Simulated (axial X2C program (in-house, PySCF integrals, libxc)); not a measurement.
# AtMg: bond curves with and without spin–orbit coupling

Aim: find the lowest determinant of AtMg, scan the bond at several levels and fit the constants, once spin-free and once with spin–orbit coupling.

The runs use an in-house X2C program for linear molecules on PySCF integrals; all-electron X2C, At dyall-cv3z, Mg dyall-cv3z.

All values are calculated.

### Step 1. The job

task.json reads:

```json
{"zs": [85, 12], "q": 0, "bas": ["dyall-cv3z", "dyall-cv3z"], "levels": ["PBE0", "HF", "BHandHLYP"], "cc": true, "r0": 2.86, "thr": -1.0, "nmax": 90, "npts": 10, "nst": 2, "ntry": 6}
```

Keys: zs atomic numbers; q charge; bas basis sets; levels methods (HF also brings MP2); cc coupled cluster on or off; r0 starting distance in Å; thr threshold in hartree for freezing inner shells (an s shell follows its p shell); nmax most natural virtual spinors; npts points asked for on the curve; nst determinants followed; ntry starts of the search.

Launch:

```console
> python so2c.py task.json out
```

Spin-free means the one-electron spin-free X2C Hamiltonian; two-component (2c) means X2C with spin–orbit coupling and atomic mean-field two-electron Coulomb and Gaunt terms. Basis: At dyall-cv3z contracted to [12s14p10d5f1g], Mg dyall-cv3z contracted to [9s8p6d3f]; Gaussian nuclei, density fitting. Masses: At 209.987 u, Mg 23.985 u.

Notation: σ, π±, δ± give the projection m of an orbital's angular momentum (0, ±1, ±2), α and β its spin, Λ and M_S the sums; ω is the projection of a spinor's total angular momentum and Ω the sum. Logs are in hartree.

The results follow Hamiltonian by Hamiltonian and level by level.

### Step 2. Which state to follow

PBE0 moves the distance from 2.860 Å to 2.717 Å and compares determinants there.

Spin-free determinants:

```csv
ΔE (eV),state,open shells
0.00,"M_S = 1/2, Λ = 0",beyond closed shells: σα
2.93,"M_S = 1/2, Λ = 1",beyond closed shells: π+α
2.99,"M_S = 1/2, Λ = 1","beyond closed shells: π+α, π+β, π-α"
4.67,"M_S = 3/2, Λ = 0","beyond closed shells: σα, π+α, π+β, 2 × π-α"
4.67,"M_S = 3/2, Λ = 2","beyond closed shells: σα, 2 × π+α, π+β, π-α"
4.74,"M_S = 1/2, Λ = 2","beyond closed shells: σα, 2 × π+α, π+β, π-β"
```

Two-component determinants:

```tsv
ΔE (eV)	state	open shells
0.00	Ω = 1/2	excess of +ω over −ω: ω = 1/2
2.24	Ω = 3/2	excess of +ω over −ω: ω = 3/2
2.82	Ω = 3/2	excess of +ω over −ω: ω = 3/2
3.94	Ω = 7/2	excess of +ω over −ω: ω = 1/2, 2 × ω = 3/2
4.48	Ω = 1/2	excess of +ω over −ω: 2 × ω = -1/2, ω = 3/2
4.51	Ω = 5/2	excess of +ω over −ω: 2 × ω = 1/2, ω = 3/2
4.58	Ω = 5/2	excess of +ω over −ω: ω = -1/2, 2 × ω = 3/2
```

### Step 3. PBE0, spin-free

State followed: M_S = 1/2, Λ = 0 (beyond closed shells: σα). The scan is laid around 2.717 Å, a first estimate of the minimum, and this SCF restarts from the orbitals of the search.

The SCF at the reference distance of 2.717 Å:

```text
spin-free X2C-1e  PBE0
basis functions 232  fitting functions 1127  grid points 5082
iter        total energy     max residual
   1     -23074.017956555     5.80e-05
   2     -23074.017956607     2.10e-05
   3     -23074.017956614     9.35e-06
converged
one-electron -31900.02934240  Coulomb 9064.78629612  exact exchange -107.70972321  xc functional -329.72575214  nuclear repulsion 198.66056501
```

Along the bond, energies from the lowest point:

| R (Å) | E (eV) | μ (D) | HOMO (eV) | LUMO (eV) | iterations |
| --- | --- | --- | --- | --- | --- |
| 2.364 | 0.4412 | 1.73 | -5.25 | -2.51 | 29 |
| 2.473 | 0.1591 | 2.18 | -5.37 | -2.66 | 22 |
| 2.554 | 0.0470 | 2.53 | -5.47 | -2.77 | 17 |
| 2.635 | 0.0000 | 2.89 | -5.56 | -2.89 | 15 |
| 2.717 | 0.0010 | 3.25 | -5.65 | -3.01 | 3 |
| 2.812 | 0.0471 | 3.67 | -5.76 | -3.15 | 15 |
| 2.907 | 0.1291 | 4.09 | -5.85 | -3.28 | 14 |
| 3.030 | 0.2666 | 4.60 | -5.96 | -3.45 | 14 |
| 3.179 | 0.4635 | 5.17 | -6.08 | -3.65 | 14 |

Dipoles are positive if Mg is the positive end.

Outer orbitals at the reference distance:

```csv
symmetry,occupied,ε (eV),atomic character
σα,yes,-20.13,"87% At s, 6% Mg p, 3% Mg d"
σβ,yes,-19.99,"87% At s, 6% Mg p, 3% Mg d"
σα,yes,-8.49,"65% At p, 29% Mg s, 2% Mg p"
σβ,yes,-8.10,"70% At p, 21% Mg s, 6% Mg p"
π-α,yes,-6.91,"91% At p, 5% Mg p, 3% Mg d"
π+α,yes,-6.91,"91% At p, 5% Mg p, 3% Mg d"
π+β,yes,-6.86,"92% At p, 4% Mg p, 3% Mg d"
π-β,yes,-6.86,"92% At p, 4% Mg p, 3% Mg d"
σα,yes,-5.65,"53% Mg s, 28% Mg p, 16% At p"
σβ,no,-3.01,"67% Mg s, 16% Mg p, 12% At p"
π+α,no,-1.33,"91% Mg p, 4% At p, 2% At d"
π-α,no,-1.33,"91% Mg p, 4% At p, 2% At d"
π+β,no,-0.54,"92% Mg p, 4% At p, 3% At d"
```

PBE0 fields in the half plane through the axis: z from -2.4 to 5.1 Å across, distance from the axis 0.15 to 2.25 Å upwards; At lies at z = 0 and Mg at z = 2.717 Å; the ELF is damped to zero where the density is low.

log10 density (e/bohr³). Ten even steps from '0' (-4.16 ) to '9' (1.99 ):
```
00011222222221111111111100
00112223333222222222211110
01122333333332222222222111
11223344444333333333322211
12233445554443333333332221
12234455655444334443333221
12334567776544445654333222
12344568986544457875433322
```

ELF. Ten even steps from ' ' (0.00 ) to '@' (1.00 ):
```
        ..::--======--::..      ..--++**##**==::    
      ::--==++******++==--::....::++%%@@@@@@%%**--  
    ..--++****######****++--::::--**%%@@@@@@@@@@##--
  ..::==**############****++--::::==##@@@@@@@@@@@@**
  ..--++**##**++++++********==..    ..++@@@@@@@@@@%%
  ::==******==--------++##**--    ..  ..**@@@@@@@@@@
..::==****==--******--==****..  **%%##..::@@@@@@@@@@
..::==****--++--++--++--****  --%%::%%++..%%@@@@@@@@
```

Re = 2.673 Å, ωe = 283.8 cm⁻¹, ωexe = 1.02 cm⁻¹, Be = 0.1096 cm⁻¹, De = 2.06 eV, μ = 3.06 D.

### Step 4. HF, spin-free

Output at 2.717 Å:

```text
spin-free X2C-1e  HF
basis functions 232  fitting functions 1127  grid points 5082
iter        total energy     max residual
   1     -23067.421374102     6.97e-01
   2     -23067.455433459     1.25e-02
   3     -23067.456379569     1.57e-02
   4     -23067.456558232     3.97e-03
   5     -23067.456601824     1.05e-03
   6     -23067.456611248     8.97e-04
   7     -23067.456612972     1.85e-04
   8     -23067.456613492     1.40e-04
   9     -23067.456613571     7.24e-05
  10     -23067.456613584     7.12e-06
  11     -23067.456613586     6.67e-06
  12     -23067.456613586     4.02e-06
  13     -23067.456613586     5.22e-07
converged
one-electron -31900.13884832  Coulomb 9065.00661079  exact exchange -430.98494107  xc functional 0.00000000  nuclear repulsion 198.66056501
```

Re = 2.686 Å, ωe = 289.1 cm⁻¹, ωexe = 0.908 cm⁻¹, Be = 0.1086 cm⁻¹, De = 1.67 eV, μ = 3.44 D.

### Step 5. BHandHLYP, spin-free

Output at 2.717 Å:

```text
spin-free X2C-1e  BHandHLYP
basis functions 232  fitting functions 1127  grid points 5082
iter        total energy     max residual
   1     -23074.066068241     1.97e-01
   2     -23074.069012268     3.80e-03
   3     -23074.069047057     6.97e-03
   4     -23074.069081469     5.83e-04
   5     -23074.069082345     3.49e-04
   6     -23074.069082715     2.96e-05
   7     -23074.069082728     2.69e-05
   8     -23074.069082735     3.45e-06
converged
one-electron -31900.56085750  Coulomb 9065.36084338  exact exchange -215.44886754  xc functional -222.08076609  nuclear repulsion 198.66056501
```

Re = 2.674 Å, ωe = 283.7 cm⁻¹, ωexe = 1.04 cm⁻¹, Be = 0.1095 cm⁻¹, De = 1.81 eV, μ = 3.34 D.

### Step 6. MP2 and beyond, spin-free

Correlated methods: 9 electrons correlated (frozen shells, counted by type: At 5 s, 4 p, 3 d, 1 f; Mg 2 s, 1 p), 277 virtual spinors in MP2, 89 natural virtuals in coupled cluster.

Output of the correlated part at 2.717 Å:

```text
correlated 9  virtual 277  natural virtual 89  E(MP2) -0.141310474  MP2 remainder -0.003063437
iter   CCSD correlation   residual
   1     -0.148889994   8.31e-02
   2     -0.152752631   3.15e-02
   3     -0.153186169   1.16e-02
   4     -0.153225982   5.30e-03
   5     -0.153252391   1.77e-03
   6     -0.153251426   6.21e-04
   7     -0.153252939   2.28e-04
   8     -0.153253138   7.74e-05
   9     -0.153252921   2.74e-05
  10     -0.153253098   8.48e-06
  11     -0.153253123   2.34e-06
  12     -0.153253141   6.94e-07
(T) -0.006396244  T1 0.0194  D1 0.0328  max T2 0.034
```

T1 in the output is the amplitude norm over the root of the electron number; divide by √2 for the Lee–Taylor value.

MP2: Re = 2.677 Å, ωe = 293.8 cm⁻¹, Be = 0.1093 cm⁻¹, De = 2.07 eV.

CCSD: Re = 2.679 Å, ωe = 290.7 cm⁻¹, ωexe = 0.953 cm⁻¹, Be = 0.1091 cm⁻¹, De = 1.77 eV. T1 at Re = 0.014 (Lee–Taylor, the printed value over √2).

CCSD(T): Re = 2.680 Å, ωe = 290.2 cm⁻¹, ωexe = 0.956 cm⁻¹, Be = 0.109 cm⁻¹, De = 1.86 eV. T1 at Re = 0.014 (Lee–Taylor, the printed value over √2).

### Step 7. The spin-free curves together

Energy (eV) of the followed determinant, spin-free, from each level's lowest point:

| R (Å) | PBE0 | HF | MP2 | CCSD | CCSD(T) | BHandHLYP |
| --- | --- | --- | --- | --- | --- | --- |
| 2.364 | 0.441 | 0.501 | 0.480 | n/a | n/a | 0.446 |
| 2.473 | 0.159 | 0.190 | 0.176 | 0.178 | 0.180 | 0.161 |
| 2.554 | 0.047 | 0.064 | 0.054 | 0.056 | 0.057 | 0.048 |
| 2.635 | 0.000 | 0.006 | 0.001 | 0.002 | 0.003 | 0.000 |
| 2.717 | 0.001 | 0.000 | 0.000 | 0.000 | 0.000 | 0.000 |
| 2.812 | 0.047 | 0.043 | 0.049 | 0.046 | 0.046 | 0.046 |
| 2.907 | 0.129 | 0.124 | 0.136 | 0.131 | 0.129 | 0.127 |
| 3.030 | 0.267 | 0.267 | 0.287 | 0.276 | 0.273 | 0.264 |
| 3.179 | 0.464 | 0.476 | 0.506 | n/a | n/a | 0.458 |

### Step 8. PBE0, 2c

State followed: Ω = 1/2 (excess of +ω over −ω: ω = 1/2). The scan is laid around 2.717 Å, a first estimate of the minimum, and this SCF restarts from the orbitals of the search.

Output at 2.717 Å:

```text
two-component X2C + atomic mean field  PBE0
basis functions 232  fitting functions 1127  grid points 5082
iter        total energy     max residual
   1     -23085.027751543     8.68e-05
   2     -23085.027751543     2.50e-06
converged
one-electron -31885.86525728  Coulomb 9062.75850490  exact exchange -107.72005195  xc functional -329.87001937  nuclear repulsion 198.66056501  atomic mean-field constant -22.99149286
```

Along the bond, energies from the lowest point:

| R (Å) | E (eV) | μ (D) | HOMO (eV) | LUMO (eV) | iterations |
| --- | --- | --- | --- | --- | --- |
| 2.364 | 0.5024 | 1.45 | -5.13 | -2.50 | 31 |
| 2.473 | 0.2045 | 1.84 | -5.23 | -2.63 | 21 |
| 2.554 | 0.0786 | 2.14 | -5.30 | -2.73 | 18 |
| 2.635 | 0.0160 | 2.43 | -5.37 | -2.84 | 15 |
| 2.717 | 0.0000 | 2.73 | -5.43 | -2.94 | 2 |
| 2.812 | 0.0246 | 3.05 | -5.49 | -3.06 | 15 |
| 2.907 | 0.0832 | 3.35 | -5.54 | -3.17 | 14 |
| 3.030 | 0.1880 | 3.69 | -5.60 | -3.31 | 14 |
| 3.179 | 0.3406 | 4.01 | -5.66 | -3.46 | 15 |

Dipoles are positive if Mg is the positive end.

Outer spinors at the reference distance:

| ω | occupied | ε (eV) | atomic character | λ mixture |
| --- | --- | --- | --- | --- |
| 1/2 | yes | -20.21 | 87% At s, 6% Mg p, 3% Mg d | 100% σ |
| -1/2 | yes | -20.08 | 87% At s, 6% Mg p, 3% Mg d | 100% σ |
| 1/2 | yes | -9.57 | 84% At p, 9% Mg s, 3% Mg p | 59% σ, 41% π |
| -1/2 | yes | -9.46 | 87% At p, 6% Mg s, 4% Mg p | 52% σ, 48% π |
| 1/2 | yes | -7.33 | 66% At p, 29% Mg s, 2% Mg p | 51% π, 49% σ |
| -1/2 | yes | -7.01 | 73% At p, 19% Mg s, 5% Mg p | 51% σ, 49% π |
| 3/2 | yes | -6.19 | 89% At p, 7% Mg p, 3% Mg d | 100% π |
| -3/2 | yes | -6.16 | 90% At p, 6% Mg p, 3% Mg d | 100% π |
| 1/2 | yes | -5.43 | 44% Mg s, 28% Mg p, 24% At p | 92% σ, 8% π |
| -1/2 | no | -2.94 | 63% Mg s, 17% Mg p, 14% At p | 97% σ, 3% π |
| -1/2 | no | -1.31 | 92% Mg p, 3% At p, 2% At d | 99% π, 1% σ |
| 3/2 | no | -1.23 | 89% Mg p, 6% At p, 2% At d | 100% π |
| 1/2 | no | -0.62 | 92% Mg p, 3% At p, 3% At d | 97% π, 3% σ |

PBE0 fields in the half plane through the axis: z from -2.4 to 5.1 Å across, distance from the axis 0.15 to 2.25 Å upwards; At lies at z = 0 and Mg at z = 2.717 Å; the ELF is damped to zero where the density is low.

log10 density (e/bohr³). Ten even steps from '0' (-4.14 ) to '9' (1.99 ):
```
00011222222221111111111100
00112223332222222222211110
01122333333332222222222111
11223344444333333333322211
12233445554443333333332221
12234455655444334443333221
12334567776544445654333222
12334568986544457875433322
```

ELF. Ten even steps from '0' (0.00 ) to '9' (1.00 ):
```
00001234443211001356764200
00013455655432113589998630
00134567766543224689999973
01245677777655433479999996
01356765556666410015999998
02456643334566300100599999
12466436663466106871189999
12466453535366038285079999
```

Re = 2.709 Å, ωe = 261.0 cm⁻¹, ωexe = 1.19 cm⁻¹, Be = 0.1067 cm⁻¹, De = 1.35 eV, μ = 2.70 D.

### Step 9. HF, 2c

The SCF at the reference distance of 2.717 Å:

```text
two-component X2C + atomic mean field  HF
basis functions 232  fitting functions 1127  grid points 5082
iter        total energy     max residual
   1     -23078.317888021     1.16e+00
   2     -23078.352118525     1.21e-02
   3     -23078.353160635     2.72e-02
   4     -23078.353389461     8.01e-03
   5     -23078.353450655     2.03e-03
   6     -23078.353466151     2.01e-03
   7     -23078.353470009     4.81e-04
   8     -23078.353471340     2.93e-04
   9     -23078.353471527     1.67e-04
  10     -23078.353471553     1.91e-05
  11     -23078.353471556     1.11e-05
  12     -23078.353471556     6.78e-06
  13     -23078.353471556     8.68e-07
converged
one-electron -31886.02949882  Coulomb 9063.03161126  exact exchange -431.02465615  xc functional 0.00000000  nuclear repulsion 198.66056501  atomic mean-field constant -22.99149286
```

Re = 2.712 Å, ωe = 272.9 cm⁻¹, ωexe = 1.04 cm⁻¹, Be = 0.1065 cm⁻¹, De = 0.910 eV, μ = 3.18 D.

### Step 10. BHandHLYP, 2c

The SCF at the reference distance of 2.717 Å:

```text
two-component X2C + atomic mean field  BHandHLYP
basis functions 232  fitting functions 1127  grid points 5082
iter        total energy     max residual
   1     -23085.045817781     3.89e-01
   2     -23085.048787187     3.76e-03
   3     -23085.048824569     1.32e-02
   4     -23085.048856417     1.19e-03
   5     -23085.048857505     7.58e-04
   6     -23085.048857946     1.00e-04
   7     -23085.048857978     6.22e-05
   8     -23085.048857990     1.82e-05
   9     -23085.048857991     5.26e-06
converged
one-electron -31886.36617412  Coulomb 9063.30136118  exact exchange -215.46896026  xc functional -222.18415694  nuclear repulsion 198.66056501  atomic mean-field constant -22.99149286
```

Re = 2.711 Å, ωe = 259.3 cm⁻¹, ωexe = 1.31 cm⁻¹, Be = 0.1065 cm⁻¹, De = 1.05 eV, μ = 2.98 D.

### Step 11. Correlated methods, 2c

Correlated methods: 9 electrons correlated (frozen shells, counted by type: At 5 s, 4 p, 3 d, 1 f; Mg 2 s, 1 p), 277 virtual spinors in MP2, 90 natural virtuals in coupled cluster.

Output of the correlated part at 2.717 Å:

```text
correlated 9  virtual 277  natural virtual 90  E(MP2) -0.138790671  MP2 remainder -0.003180916
iter   CCSD correlation   residual
   1     -0.146373108   8.31e-02
   2     -0.150249973   3.21e-02
   3     -0.150639137   1.23e-02
   4     -0.150693994   6.06e-03
   5     -0.150725139   2.22e-03
   6     -0.150725180   8.27e-04
   7     -0.150727646   3.21e-04
   8     -0.150727609   1.14e-04
   9     -0.150727396   4.10e-05
  10     -0.150727662   1.27e-05
  11     -0.150727721   3.97e-06
  12     -0.150727749   1.33e-06
  13     -0.150727750   5.53e-07
(T) -0.006083013  T1 0.0198  D1 0.0350  max T2 0.038
```

MP2: Re = 2.700 Å, ωe = 279.7 cm⁻¹, Be = 0.1074 cm⁻¹, De = 1.33 eV.

CCSD: Re = 2.707 Å, ωe = 272.4 cm⁻¹, ωexe = 1.17 cm⁻¹, Be = 0.1069 cm⁻¹, De = 1.05 eV. T1 at Re = 0.014 (Lee–Taylor, the printed value over √2).

CCSD(T): Re = 2.708 Å, ωe = 272.1 cm⁻¹, ωexe = 1.14 cm⁻¹, Be = 0.1068 cm⁻¹, De = 1.13 eV. T1 at Re = 0.014 (Lee–Taylor, the printed value over √2).

### Step 12. A higher determinant, 2c

State: Ω = 3/2 (excess of +ω over −ω: ω = 3/2).

Output at the reference distance:

```text
two-component X2C + atomic mean field  PBE0
basis functions 232  fitting functions 1127  grid points 5082
iter        total energy     max residual
   1     -23084.945374931     3.97e-05
   2     -23084.945374931     1.02e-06
converged
one-electron -31879.49850663  Coulomb 9056.43025503  exact exchange -107.70902428  xc functional -329.83717122  nuclear repulsion 198.66056501  atomic mean-field constant -22.99149286
```

| R (Å) | E above the lowest PBE0 point (eV) |
| --- | --- |
| 2.364 | 3.641 |
| 2.473 | 3.064 |
| 2.554 | 2.729 |
| 2.635 | 2.460 |
| 2.717 | 2.242 |
| 2.812 | 2.038 |
| 2.907 | 1.878 |
| 3.030 | 1.720 |
| 3.179 | 1.583 |

No constants are quoted: the lowest point is the long end of the scan.

### Step 13. The 2c curves together

Energy (eV) of the followed determinant, 2c, from each level's lowest point:

| R (Å) | PBE0 | HF | MP2 | CCSD | CCSD(T) | BHandHLYP |
| --- | --- | --- | --- | --- | --- | --- |
| 2.364 | 0.502 | 0.549 | 0.526 | n/a | n/a | 0.508 |
| 2.473 | 0.205 | 0.226 | 0.210 | 0.216 | 0.218 | 0.208 |
| 2.554 | 0.079 | 0.089 | 0.078 | 0.083 | 0.084 | 0.081 |
| 2.635 | 0.016 | 0.019 | 0.013 | 0.016 | 0.017 | 0.017 |
| 2.717 | 0.000 | 0.000 | 0.000 | 0.000 | 0.000 | 0.000 |
| 2.812 | 0.025 | 0.026 | 0.033 | 0.028 | 0.028 | 0.023 |
| 2.907 | 0.083 | 0.090 | 0.105 | 0.092 | 0.091 | 0.080 |
| 3.030 | 0.188 | 0.207 | 0.234 | 0.208 | 0.207 | 0.181 |
| 3.179 | 0.341 | 0.376 | 0.430 | n/a | n/a | 0.324 |

Time for the job: 3.8 min (1 thread of INTEL XEON PLATINUM 8581C at 2.10GHz (Emerald Rapids), shared host); peak memory 0.67 GiB.

### Step 14. What came out

Lowest determinant that the search found at its distance, spin-free: M_S = 1/2, Λ = 0 (beyond closed shells: σα).

Lowest determinant that the search found at its distance, 2c: Ω = 1/2 (excess of +ω over −ω: ω = 1/2).

| Hamiltonian | level | Re (Å) | ωe (cm⁻¹) | De (eV) | μ (D) |
| --- | --- | --- | --- | --- | --- |
| spin-free | PBE0 | 2.673 | 283.8 | 2.06 | 3.06 |
| spin-free | HF | 2.686 | 289.1 | 1.67 | 3.44 |
| spin-free | MP2 | 2.677 | 293.8 | 2.07 | n/a |
| spin-free | CCSD | 2.679 | 290.7 | 1.77 | n/a |
| spin-free | CCSD(T) | 2.680 | 290.2 | 1.86 | n/a |
| spin-free | BHandHLYP | 2.674 | 283.7 | 1.81 | 3.34 |
| 2c | PBE0 | 2.709 | 261.0 | 1.35 | 2.70 |
| 2c | HF | 2.712 | 272.9 | 0.910 | 3.18 |
| 2c | MP2 | 2.700 | 279.7 | 1.33 | n/a |
| 2c | CCSD | 2.707 | 272.4 | 1.05 | n/a |
| 2c | CCSD(T) | 2.708 | 272.1 | 1.13 | n/a |
| 2c | BHandHLYP | 2.711 | 259.3 | 1.05 | 2.98 |

Dipoles are positive if Mg is the positive end.

Time per point (s) on 1 thread of INTEL XEON PLATINUM 8581C at 2.10GHz (Emerald Rapids), shared host (2c runs; CCSD comes with the CCSD(T) run); the times are rough: PBE0 1.9, HF 1.6, MP2 1.8, CCSD(T) 5.5, BHandHLYP 2.

In words: At CCSD(T), going from spin-free to two-component changes Re by +28 mÅ, ωe by -6.2 %; at least one of these shifts is too large to ignore. De moves by -0.73 eV; both De rest on single-determinant atoms, which can miss part of an open shell's spin–orbit lowering.

De refers to At + Mg, each in the lowest determinant found, which need not be this curve's own limit. Each curve is one determinant whose occupation by symmetry is held fixed; it was picked as the lowest of a PBE0 search that is not exhaustive. De is counted from the lowest determinant-based energies of the atoms at the same level, without counterpoise correction. Density functionals use the spin component along the axis (collinear). Coupled cluster ran in a truncated set of natural virtual spinors; the MP2 energy of the rest was added. With the outer-core shells frozen, correlated bond lengths of heavy atoms tend to come out a few hundredths of an ångström too long.

Cost: 12 timed runs behind this (inputs of 2 atoms) took 6.5 to 63 s of wall time each (median 17 s), on one thread of Intel Xeon Platinum 8581C (Emerald Rapids). The machines were shared, so the times are rough.
